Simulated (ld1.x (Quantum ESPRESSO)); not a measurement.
# A TM potential for Pm, from input to tests

Do these settings give a usable potential? It is generated, then checked for transferability, scattering, ghosts and hardness.

The numbers are computed with ld1.x (Quantum ESPRESSO) 7.5 (PBEsol, scalar-relativistic, spin-unpolarised reference atom).

**1. Settings**

The settings as typed:

```
element                 : promethium (Pm, Z = 61)
type                    : norm-conserving Troullier–Martins (Kleinman–Bylander form)
frozen core             : [Xe]
valence charge          : 7
reference configuration : 4f5 5d0 6s2 6p0
partial waves           : 6p (bound, empty): rc 3.05 bohr; 5d (bound, empty): rc 2.35 bohr; 4f (bound): rc 1.70 bohr; 6s (bound): rc 2.95 bohr
local potential         : the s channel
core correction         : a·sin(br)/r model core inside 0.95 bohr
```

**2. The generation run**

The input, Pm.in:

```
 &input
   title='Pm', zed=61., rel=1, dft='PBESOL', iswitch=3,
   config='[Xe] 4f5 5d0 6s2 6p0',
   nld=4, rlderiv=3.30, eminld=-2.0, emaxld=5.0, deld=0.02
 /
 &inputp
   pseudotype=2, tm=.true., lloc=0,
   nlcc=.true., rcore=0.95,
   file_pseudopw='Pm.UPF', file_wfcaegen='ae.wfc', file_wfcncgen='nc.wfc', file_beta='beta', file_chi='chi'
 /
4
6P  2  1   0.00   0.00  3.05  3.05  0.0
5D  3  2   0.00   0.00  2.35  2.35  0.0
4F  4  3   5.00   0.00  1.70  1.70  0.0
6S  1  0   2.00   0.00  2.95  2.95  0.0
 &test
   configts(1)='4f5 5d0 6s2 6p0'
 /
```

On the command line:

```
$ ld1.x < Pm.in > Pm.out
```

Output in Pm.out (without the banner and most projector matrices):

```text
     Program LD1 v.7.5
     --------------------------- All-electron run ----------------------------

     Pm
     scalar relativistic calculation

     atomic number is 61.00
     dft =PBESOL   lsd =0 sic =0 latt =0  beta=0.20 tr2=1.0E-14
     Exchange-correlation= PBESOL
                           (   1   4  10   8   0   0   0)
     mesh =1259 r(mesh) = 100.89962 a.u. xmin = -7.00 dx = 0.01250
     1 Ry =  13.60569312 eV, c = 137.03599908

     n l     nl                  e(Ry)          e(Ha)          e(eV)
     1 0     1S 1( 2.00)     -3307.7980     -1653.8990    -45004.8849
     2 0     2S 1( 2.00)      -537.8279      -268.9140     -7317.5214
     2 1     2P 1( 6.00)      -480.3455      -240.1727     -6535.4329
     3 0     3S 1( 2.00)      -117.2656       -58.6328     -1595.4799
     3 1     3P 1( 6.00)       -99.2193       -49.6096     -1349.9467
     4 0     4S 1( 2.00)       -23.2987       -11.6493      -316.9948
     4 1     4P 1( 6.00)       -17.3763        -8.6882      -236.4169
     3 2     3D 1(10.00)       -74.4760       -37.2380     -1013.2979
     5 0     5S 1( 2.00)        -3.0796        -1.5398       -41.8998
     5 1     5P 1( 6.00)        -1.6672        -0.8336       -22.6827
     4 2     4D 1(10.00)        -9.0146        -4.5073      -122.6504
     4 3     4F 1( 5.00)        -0.1609        -0.0804        -2.1889
     5 2     5D 1( 0.00)        -0.1337        -0.0668        -1.8190
     6 0     6S 1( 2.00)        -0.2617        -0.1308        -3.5602
     6 1     6P 1( 0.00)        -0.0885        -0.0442        -1.2039

     final scf error:  3.7E-15 reached in  30 iterations

     Etot =  -20033.942865 Ry,  -10016.971433 Ha, -272575.678671 eV

     Ekin =   21368.025949 Ry,   10684.012974 Ha,  290726.803703 eV
     Encl =  -48721.619738 Ry,  -24360.809869 Ha, -662891.406605 eV
     Eh   =    7769.673259 Ry,    3884.836630 Ha,  105711.790028 eV
     Exc  =    -450.022336 Ry,    -225.011168 Ha,   -6122.865797 eV

     normalization and overlap integrals

     s(1S/1S) =  1.000000  <r> =   0.0232  <r2> =    0.0007  r(max) =   0.0148
     s(2S/2S) =  1.000000  <r> =   0.0990  <r2> =    0.0116  r(max) =   0.0843
     s(2P/2P) =  1.000000  <r> =   0.0871  <r2> =    0.0093  r(max) =   0.0673
     s(3S/3S) =  1.000000  <r> =   0.2606  <r2> =    0.0776  r(max) =   0.2379
     s(3P/3P) =  1.000000  <r> =   0.2589  <r2> =    0.0777  r(max) =   0.2350
     s(4S/4S) =  1.000000  <r> =   0.5930  <r2> =    0.3969  r(max) =   0.5497
     s(4P/4P) =  1.000000  <r> =   0.6280  <r2> =    0.4485  r(max) =   0.5779
     s(3D/3D) =  1.000000  <r> =   0.2363  <r2> =    0.0657  r(max) =   0.1924
     s(5S/5S) =  1.000000  <r> =   1.4399  <r2> =    2.3337  r(max) =   1.2861
     s(5P/5P) =  1.000000  <r> =   1.6938  <r2> =    3.2656  r(max) =   1.4574
     s(4D/4D) =  1.000000  <r> =   0.6885  <r2> =    0.5502  r(max) =   0.6000
     s(4F/4F) =  1.000000  <r> =   1.0681  <r2> =    1.6274  r(max) =   0.6387
     s(5D/5D) =  1.000000  <r> =   3.3122  <r2> =   13.7275  r(max) =   2.2015
     s(6S/6S) =  1.000000  <r> =   4.3556  <r2> =   21.5269  r(max) =   3.7215
     s(6P/6P) =  1.000000  <r> =   6.0311  <r2> =   41.8377  r(max) =   4.9611

     ------------------------ End of All-electron run ------------------------

     --------------------- Generating NC pseudopotential ---------------------

      Generating local pot.: lloc=0, matching radius rcloc =   2.9500

      Computing core charge for nlcc:

       r > 0.95 : true rho core
       r < 0.95 : rho core = a sin(br)/r    a=  23.65  b=   2.64

      Integrated core pseudo-charge :  18.28

      Wfc   6P  rcut= 3.047  Using Troullier-Martins method

      Wfc   5D  rcut= 2.373  Using Troullier-Martins method

      Wfc   4F  rcut= 1.715  Using Troullier-Martins method

     ------------------- End of pseudopotential generation -------------------

     [... the all-electron block is printed once more ...]


     Computing logarithmic derivative in   3.30487
     Computing logarithmic derivative in   3.30487
     Computing the partial wave expansion
       no projector for channel:   0
     R is outside the sphere for l=    1 j= 0.00
     R is outside the sphere for l=    2 j= 0.00
     R is outside the sphere for l=    3 j= 0.00

     ---------------------- Testing the pseudopotential ----------------------

     Pm
     scalar relativistic calculation

     atomic number is 61.00   valence charge is  7.00
     dft =PBESOL   lsd =0 sic =0 latt =0  beta=0.20 tr2=1.0E-14
     mesh =1259 r(mesh) = 100.89962 xmin = -7.00 dx = 0.01250

     n l     nl             e AE (Ry)        e PS (Ry)    De AE-PS (Ry)
     4 3     4F   1( 5.00)       -0.16088       -0.16088        0.00000
     3 2     5D   1( 0.00)       -0.13369       -0.13369       -0.00000
     1 0     6S   1( 2.00)       -0.26167       -0.26167       -0.00000
     2 1     6P   1( 0.00)       -0.08849       -0.08849       -0.00000

     eps = 2.0E-15  iter = 16

     Etot =  -20033.942865 Ry,  -10016.971433 Ha, -272575.678671 eV
     Etotps =   -56.999609 Ry,     -28.499804 Ha,    -775.519184 eV

     Ekin =      95.732007 Ry,      47.866004 Ha,    1302.500313 eV
     Encl =     -42.236248 Ry,     -21.118124 Ha,    -574.653432 eV
     Ehrt =      26.645729 Ry,      13.322864 Ha,     362.533611 eV
     Ecxc =     -41.342177 Ry,     -20.671088 Ha,    -562.488967 eV
     (Ecc =     -29.635896 Ry,     -14.817948 Ha,    -403.216913 eV)
     Epseu=     -95.798920 Ry,     -47.899460 Ha,   -1303.410710 eV

     ---------------------- End of pseudopotential test ----------------------
```

Run time: 2 s. Hardware: 1 thread of Neoverse-V1, shared host. This counts the later configuration tests of the new file too.

All-electron and pseudo partial waves u(r) = r·R(r), from the program's wave files:

| r (bohr) | 6s AE | 6s PS | 6p AE | 6p PS |
| --- | --- | --- | --- | --- |
| 0.152 | -0.0762 | 0.0156 | -0.0589 | 0.0096 |
| 0.305 | 0.0179 | 0.0313 | 0.0089 | 0.0360 |
| 0.458 | 0.1521 | 0.0467 | 0.1034 | 0.0719 |
| 0.610 | 0.0732 | 0.0619 | 0.0730 | 0.1073 |
| 0.762 | -0.0761 | 0.0768 | -0.0142 | 0.1336 |
| 0.915 | -0.1924 | 0.0917 | -0.0988 | 0.1460 |
| 1.068 | -0.2445 | 0.1067 | -0.1557 | 0.1446 |
| 1.220 | -0.2385 | 0.1222 | -0.1814 | 0.1336 |
| 1.372 | -0.1912 | 0.1388 | -0.1807 | 0.1186 |
| 1.525 | -0.1181 | 0.1575 | -0.1600 | 0.1042 |
| 1.678 | -0.0328 | 0.1792 | -0.1256 | 0.0934 |
| 1.830 | 0.0548 | 0.2048 | -0.0830 | 0.0877 |
| 1.982 | 0.1392 | 0.2353 | -0.0360 | 0.0877 |
| 2.135 | 0.2172 | 0.2713 | 0.0129 | 0.0942 |
| 2.288 | 0.2866 | 0.3119 | 0.0615 | 0.1080 |
| 2.440 | 0.3460 | 0.3552 | 0.1080 | 0.1299 |
| 2.592 | 0.3961 | 0.3983 | 0.1520 | 0.1594 |
| 2.745 | 0.4376 | 0.4378 | 0.1933 | 0.1947 |
| 2.898 | 0.4709 | 0.4709 | 0.2315 | 0.2316 |
| 3.050 | 0.4967 | 0.4967 | 0.2662 | 0.2662 |
| 3.202 | 0.5160 | 0.5160 | 0.2976 | 0.2976 |
| 3.355 | 0.5295 | 0.5295 | 0.3260 | 0.3260 |
| 3.508 | 0.5379 | 0.5379 | 0.3513 | 0.3513 |
| 3.660 | 0.5416 | 0.5416 | 0.3733 | 0.3733 |
| 3.812 | 0.5414 | 0.5414 | 0.3924 | 0.3924 |
| 3.965 | 0.5376 | 0.5376 | 0.4087 | 0.4087 |

(Continued in part 2 of 2.)
